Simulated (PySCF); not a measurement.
# CH9AsBN: NMR shifts at several levels of theory, part 2 of 2

PySCF 2.14.0. Atoms count from 0. Earlier steps stand in the parts before.

## 9. Nuclear shieldings: KT2/pcSseg-2

Job settings and geometry (Å):

```
{"job": {"kind": "nmr", "xc": "KT2", "basis": "pcSseg-2", "pop": false}, "charge": 0, "multiplicity": 1}
C     -1.118454     1.303001     0.766867
B     -1.331713    -0.255550     0.734073
N     -1.096971    -1.013666    -0.412897
As     2.205231    -0.346925    -1.185181
H     -0.780455     1.737103    -0.187465
H     -2.053025     1.808791     1.063167
H     -0.381058     1.566201     1.544712
H     -1.707065    -0.853437     1.723191
H     -0.789075    -0.615726    -1.292527
H     -1.224003    -2.016368    -0.448263
H      1.950666     0.808160    -0.226384
H      2.444014    -1.327673    -0.045544
H      3.689040    -0.012754    -1.304712
```

Method: GIAO KT2/pcSseg-2 NMR shielding, non-relativistic, gas phase.

Output:

```text
coarse grid: 45064 points
cycle   1  E = -2370.0501149469  dE = -9.076e-01  |g| = 7.557e-01  |ddm| = 2.182e+00
cycle   2  E = -2369.9239199388  dE =  1.262e-01  |g| = 9.339e-01  |ddm| = 1.039e+00
cycle   3  E = -2370.1319934345  dE = -2.081e-01  |g| = 2.126e-01  |ddm| = 7.556e-01
cycle   4  E = -2370.1396766740  dE = -7.683e-03  |g| = 1.075e-01  |ddm| = 1.570e-01
cycle   5  E = -2370.1425370395  dE = -2.860e-03  |g| = 1.748e-02  |ddm| = 7.084e-02
cycle   6  E = -2370.1426030296  dE = -6.599e-05  |g| = 2.583e-03  |ddm| = 1.324e-02
cycle   7  E = -2370.1426047413  dE = -1.712e-06  |g| = 1.250e-03  |ddm| = 3.740e-03
final grid: 94832 points
cycle   8  E = -2370.1425813281  dE =  3.246e-07  |g| = 1.667e-03  |ddm| = 3.645e-03
cycle   9  E = -2370.1425806022  dE =  7.259e-07  |g| = 2.269e-03  |ddm| = 3.916e-03
cycle  10  E = -2370.1425822126  dE = -1.610e-06  |g| = 1.120e-04  |ddm| = 2.243e-03
cycle  11  E = -2370.1425822156  dE = -2.979e-09  |g| = 1.662e-05  |ddm| = 8.146e-05
cycle  12  E = -2370.1425822156  dE = -5.457e-11  |g| = 6.314e-06  |ddm| = 1.212e-05
converged SCF energy = -2370.1425822156

GIAO shielding tensors (ppm)
atom      isotropic    diamagn.    paramagn.     s11        s22        s33       span
  0 C      175.164     246.232     -71.068    162.517    175.543    187.433     24.916
  1 B       58.875     192.854    -133.979     14.962     47.351    114.313     99.351
  2 N      141.283     318.427    -177.144     45.790    178.592    199.467    153.677
  3 As    1908.867    2882.350    -973.482   1822.906   1935.938   1967.759    144.852
  4 H       31.082      32.727      -1.645     27.848     30.759     34.639      6.791
  5 H       30.636      28.083       2.553     27.258     27.693     36.956      9.697
  6 H       30.679      30.940      -0.261     27.120     29.499     35.417      8.298
  7 H       26.240      28.954      -2.715     25.082     26.466     27.171      2.089
  8 H       27.039      33.737      -6.698     23.079     26.233     31.805      8.726
  9 H       27.053      31.483      -4.431     22.850     24.696     33.612     10.762
 10 H       28.900      31.203      -2.303     21.689     25.135     39.875     18.186
 11 H       28.924      30.133      -1.209     22.040     24.821     39.911     17.871
 12 H       28.818      28.350       0.467     22.046     23.008     41.400     19.354
```

It took 91 s on 1 thread of Intel Xeon Platinum 8175M at 2.50GHz, shared host; peak memory 1.2 GiB.

In short: δ C0 7.1, B1 39.4, N2 118.8, As3 19, H7 4.94, H8 4.14 ppm.

## 10. Shielding tensors: KT3/pcSseg-2

Settings changed since step 9:

```diff
@@ -1,2 +1,2 @@
-{"job": {"kind": "nmr", "xc": "KT2", "basis": "pcSseg-2", "pop": false}, "charge": 0, "multiplicity": 1}
+{"job": {"kind": "nmr", "xc": "KT3", "basis": "pcSseg-2", "pop": false}, "charge": 0, "multiplicity": 1}
 C     -1.118454     1.303001     0.766867
```

Level: GIAO KT3/pcSseg-2 NMR shielding, non-relativistic, gas phase.

Output:

```text
coarse grid: 45064 points
cycle   1  E = -2369.3670769361  dE = -9.294e-01  |g| = 7.471e-01  |ddm| = 2.184e+00
cycle   2  E = -2369.2358814625  dE =  1.312e-01  |g| = 9.314e-01  |ddm| = 1.143e+00
cycle   3  E = -2369.4512821159  dE = -2.154e-01  |g| = 2.050e-01  |ddm| = 8.301e-01
cycle   4  E = -2369.4582872742  dE = -7.005e-03  |g| = 1.048e-01  |ddm| = 1.522e-01
cycle   5  E = -2369.4610786595  dE = -2.791e-03  |g| = 1.626e-02  |ddm| = 7.027e-02
cycle   6  E = -2369.4611356936  dE = -5.703e-05  |g| = 2.852e-03  |ddm| = 1.321e-02
cycle   7  E = -2369.4611378196  dE = -2.126e-06  |g| = 1.333e-03  |ddm| = 4.183e-03
final grid: 94832 points
cycle   8  E = -2369.4611341849  dE =  2.794e-07  |g| = 1.692e-03  |ddm| = 4.105e-03
cycle   9  E = -2369.4611335393  dE =  6.456e-07  |g| = 2.216e-03  |ddm| = 3.992e-03
cycle  10  E = -2369.4611350919  dE = -1.553e-06  |g| = 9.700e-05  |ddm| = 2.264e-03
cycle  11  E = -2369.4611350944  dE = -2.517e-09  |g| = 1.906e-05  |ddm| = 8.000e-05
cycle  12  E = -2369.4611350945  dE = -9.277e-11  |g| = 7.057e-06  |ddm| = 1.582e-05
converged SCF energy = -2369.4611350945

GIAO shielding tensors (ppm)
atom      isotropic    diamagn.    paramagn.     s11        s22        s33       span
  0 C      174.178     244.629     -70.451    162.568    174.608    185.359     22.791
  1 B       59.719     193.679    -133.960     16.814     48.843    113.501     96.687
  2 N      145.351     318.648    -173.297     53.928    182.698    199.426    145.499
  3 As    1879.089    2881.560   -1002.471   1800.954   1903.081   1933.231    132.277
  4 H       31.230      32.675      -1.445     28.048     30.904     34.738      6.690
  5 H       30.827      27.683       3.144     27.510     27.952     37.019      9.509
  6 H       30.847      30.905      -0.059     27.336     29.698     35.505      8.169
  7 H       26.525      29.273      -2.748     25.420     26.792     27.364      1.944
  8 H       27.319      33.889      -6.570     23.471     26.353     32.132      8.661
  9 H       27.324      31.497      -4.173     23.170     24.969     33.834     10.665
 10 H       29.098      31.698      -2.600     21.978     25.399     39.917     17.939
 11 H       29.148      30.577      -1.429     22.347     25.148     39.949     17.603
 12 H       29.071      28.719       0.351     22.400     23.410     41.403     19.003
```

Wall time 93 s (1 thread of Intel Xeon Platinum 8175M at 2.50GHz, shared host); peak memory 1.2 GiB.

In short: δ C0 7.1, B1 38.9, N2 113.4, As3 21, H7 4.83, H8 4.04 ppm.

## 11. NMR shieldings: B97-D/pcSseg-2

Settings changed since step 10:

```diff
@@ -1,2 +1,2 @@
-{"job": {"kind": "nmr", "xc": "KT3", "basis": "pcSseg-2", "pop": false}, "charge": 0, "multiplicity": 1}
+{"job": {"kind": "nmr", "xc": "B97-D", "basis": "pcSseg-2", "pop": false}, "charge": 0, "multiplicity": 1}
 C     -1.118454     1.303001     0.766867
```

With the program's defaults for keys left out, this is: GIAO B97-D/pcSseg-2 NMR shielding, non-relativistic, gas phase.

Output:

```text
coarse grid: 45064 points
cycle   1  E = -2360.0875999070  dE = -9.480e-01  |g| = 9.157e-01  |ddm| = 2.268e+00
cycle   2  E = -2359.9519351908  dE =  1.357e-01  |g| = 1.061e+00  |ddm| = 1.060e+00
cycle   3  E = -2360.1712432647  dE = -2.193e-01  |g| = 2.701e-01  |ddm| = 8.076e-01
cycle   4  E = -2360.1850686504  dE = -1.383e-02  |g| = 1.144e-01  |ddm| = 1.724e-01
cycle   5  E = -2360.1877878414  dE = -2.719e-03  |g| = 2.428e-02  |ddm| = 6.935e-02
cycle   6  E = -2360.1879302728  dE = -1.424e-04  |g| = 3.473e-03  |ddm| = 1.717e-02
cycle   7  E = -2360.1879327465  dE = -2.474e-06  |g| = 1.313e-03  |ddm| = 3.884e-03
final grid: 94832 points
cycle   8  E = -2360.1879352124  dE =  1.655e-07  |g| = 1.669e-03  |ddm| = 4.351e-03
cycle   9  E = -2360.1879345438  dE =  6.685e-07  |g| = 2.167e-03  |ddm| = 3.924e-03
cycle  10  E = -2360.1879361795  dE = -1.636e-06  |g| = 1.402e-04  |ddm| = 2.230e-03
cycle  11  E = -2360.1879361849  dE = -5.376e-09  |g| = 2.355e-05  |ddm| = 1.167e-04
cycle  12  E = -2360.1879361850  dE = -1.205e-10  |g| = 5.996e-06  |ddm| = 2.045e-05
converged SCF energy = -2360.1879361850

GIAO shielding tensors (ppm)
atom      isotropic    diamagn.    paramagn.     s11        s22        s33       span
  0 C      171.896     246.056     -74.160    159.943    172.754    182.991     23.048
  1 B       56.009     193.797    -137.788     11.469     44.403    112.156    100.686
  2 N      143.070     319.460    -176.390     50.798    179.790    198.622    147.824
  3 As    1820.985    2879.809   -1058.824   1739.201   1846.235   1877.519    138.318
  4 H       31.256      32.642      -1.386     28.143     31.008     34.618      6.475
  5 H       30.847      28.254       2.593     27.552     28.067     36.921      9.369
  6 H       30.870      30.972      -0.102     27.413     29.793     35.405      7.992
  7 H       26.489      29.860      -3.371     25.374     26.780     27.313      1.940
  8 H       27.376      33.839      -6.463     23.618     26.432     32.079      8.461
  9 H       27.409      31.554      -4.145     23.291     25.139     33.796     10.506
 10 H       28.989      31.503      -2.514     21.892     25.337     39.739     17.847
 11 H       29.045      30.361      -1.316     22.274     25.093     39.769     17.495
 12 H       28.957      28.520       0.437     22.300     23.314     41.257     18.957
```

It took 93 s on 1 thread of Intel Xeon Platinum 8175M at 2.50GHz, shared host; peak memory 1.2 GiB.

Key values: δ C0 7.1, B1 40.3, N2 114.8, As3 21, H7 4.91, H8 4.02 ppm.

## 12. NMR shieldings: B3LYP/pcSseg-2

Settings changed since step 11:

```diff
@@ -1,2 +1,2 @@
-{"job": {"kind": "nmr", "xc": "B97-D", "basis": "pcSseg-2", "pop": false}, "charge": 0, "multiplicity": 1}
+{"job": {"kind": "nmr", "xc": "B3LYP", "basis": "pcSseg-2", "pop": false}, "charge": 0, "multiplicity": 1}
 C     -1.118454     1.303001     0.766867
```

Method: GIAO B3LYP/pcSseg-2 NMR shielding, non-relativistic, gas phase.

Output:

```text
coarse grid: 45064 points
cycle   1  E = -2359.1080064180  dE = -9.484e-01  |g| = 1.030e+00  |ddm| = 2.239e+00
cycle   2  E = -2359.0648353263  dE =  4.317e-02  |g| = 1.017e+00  |ddm| = 7.588e-01
cycle   3  E = -2359.1851782228  dE = -1.203e-01  |g| = 1.674e-01  |ddm| = 4.913e-01
cycle   4  E = -2359.1896997704  dE = -4.522e-03  |g| = 7.204e-02  |ddm| = 1.059e-01
cycle   5  E = -2359.1906974533  dE = -9.977e-04  |g| = 1.006e-02  |ddm| = 3.391e-02
cycle   6  E = -2359.1907225580  dE = -2.510e-05  |g| = 1.464e-03  |ddm| = 8.648e-03
cycle   7  E = -2359.1907231829  dE = -6.248e-07  |g| = 4.152e-04  |ddm| = 1.608e-03
final grid: 94832 points
cycle   8  E = -2359.1907116560  dE = -6.595e-08  |g| = 3.907e-04  |ddm| = 2.290e-03
cycle   9  E = -2359.1907116586  dE = -2.574e-09  |g| = 3.933e-04  |ddm| = 6.530e-04
cycle  10  E = -2359.1907116999  dE = -4.133e-08  |g| = 6.057e-05  |ddm| = 3.089e-04
cycle  11  E = -2359.1907117006  dE = -6.462e-10  |g| = 7.841e-06  |ddm| = 2.885e-05
converged SCF energy = -2359.1907117006

GIAO shielding tensors (ppm)
atom      isotropic    diamagn.    paramagn.     s11        s22        s33       span
  0 C      171.914     243.793     -71.878    159.339    173.023    183.381     24.043
  1 B       52.263     191.248    -138.984      5.481     38.765    112.544    107.063
  2 N      140.366     318.762    -178.397     41.929    179.084    200.084    158.156
  3 As    1843.896    2876.812   -1032.917   1765.255   1867.277   1899.155    133.901
  4 H       31.232      32.313      -1.080     28.045     30.944     34.708      6.663
  5 H       30.848      28.665       2.182     27.442     28.033     37.068      9.626
  6 H       30.875      30.811       0.064     27.313     29.772     35.541      8.228
  7 H       26.462      29.869      -3.408     25.313     26.779     27.293      1.980
  8 H       27.371      33.609      -6.238     23.662     26.346     32.106      8.444
  9 H       27.396      31.629      -4.233     23.238     25.129     33.822     10.584
 10 H       29.026      31.236      -2.210     21.841     25.294     39.942     18.101
 11 H       29.073      30.217      -1.143     22.222     25.027     39.971     17.748
 12 H       28.993      28.527       0.466     22.264     23.263     41.454     19.190
```

Run time: 59 s. Hardware: 1 thread of Intel Xeon Platinum 8175M at 2.50GHz, shared host; peak memory 1.2 GiB.

In short: δ C0 7.3, B1 44.1, N2 118.2, As3 22, H7 4.93, H8 4.02 ppm.

## 13. Comparing the runs: NMR shifts

Shifts (ppm) of some atoms, chosen among heavy atoms and hydrogens apart, with basis size and wall time:

```csv
run,C0,H7,H8,H9,B1,N2,As3,functions,time
HF/pcSseg-2,7.1,4.68,3.77,3.72,44.8,96.9,20,297,42 s
LDA/pcSseg-2,7.6,5.28,4.35,4.32,45.1,135.5,22,297,89 s
PBE/pcSseg-2,7.6,5.12,4.19,4.16,42.2,125.2,21,297,1.8 min
BLYP/pcSseg-2,7.5,4.99,4.08,4.06,42.7,123.4,23,297,1.8 min
BP86/pcSseg-2,7.5,5.08,4.17,4.12,41.9,122.8,20,297,1.7 min
OPBE/pcSseg-2,7.5,5.10,4.18,4.13,39.9,117.7,22,297,95 s
KT2/pcSseg-2,7.1,4.94,4.14,4.12,39.4,118.8,19,297,91 s
KT3/pcSseg-2,7.1,4.83,4.04,4.03,38.9,113.4,21,297,93 s
B97-D/pcSseg-2,7.1,4.91,4.02,3.99,40.3,114.8,21,297,93 s
B3LYP/pcSseg-2,7.3,4.93,4.02,3.99,44.1,118.2,22,297,59 s
```

## 14. Summary of results

This closing draws on all 2 parts.

| quantity | value |
| --- | --- |
| point group | C1 |
| rotational constants (main isotopes) | 7.60, 1.25, 1.12 GHz |
| ¹³C shifts against TMS (HF/pcSseg-2) | 7.1 ppm |
| ¹H shifts against TMS (HF/pcSseg-2) | 4.68, 3.77, 3.72, 2.54, 2.53, 2.52, 0.49, 0.45, 0.19 ppm |
| ¹¹B shifts against BF3·OEt2 (HF/pcSseg-2) | 44.8 ppm |
| ¹⁵N shifts against NH3 (HF/pcSseg-2) | 96.9 ppm |
| ⁷⁵As shifts against AsH3 (HF/pcSseg-2) | 20 ppm |
| range of the shift of N2 | 96.9 to 135.5 ppm |

What this shows: Single values in the summary come from the first run of each kind that ended normally (HF/pcSseg-2), which need not be the best level. The optimisation took 14 steps and gained 0.219 eV; among the close pairs (by a distance rule), B1–As3 changed most, from 3.788 to 4.025 Å. The structure rearranged or came apart on optimisation; the results belong to the end geometry, not to the formula as drawn. Shifts at one fixed geometry are not the observed spectrum, which averages over the motion. At HF/pcSseg-2: The largest span, 150 ppm, is at N2, where the paramagnetic term is -158 ppm. In ppm, N2 moves most: its shift spreads over 38.5 ppm, from 96.9 (HF/pcSseg-2) to 135.5 (LDA/pcSseg-2). Spin-orbit coupling is left out, which matters for shieldings and couplings at and beside the heavy atoms.
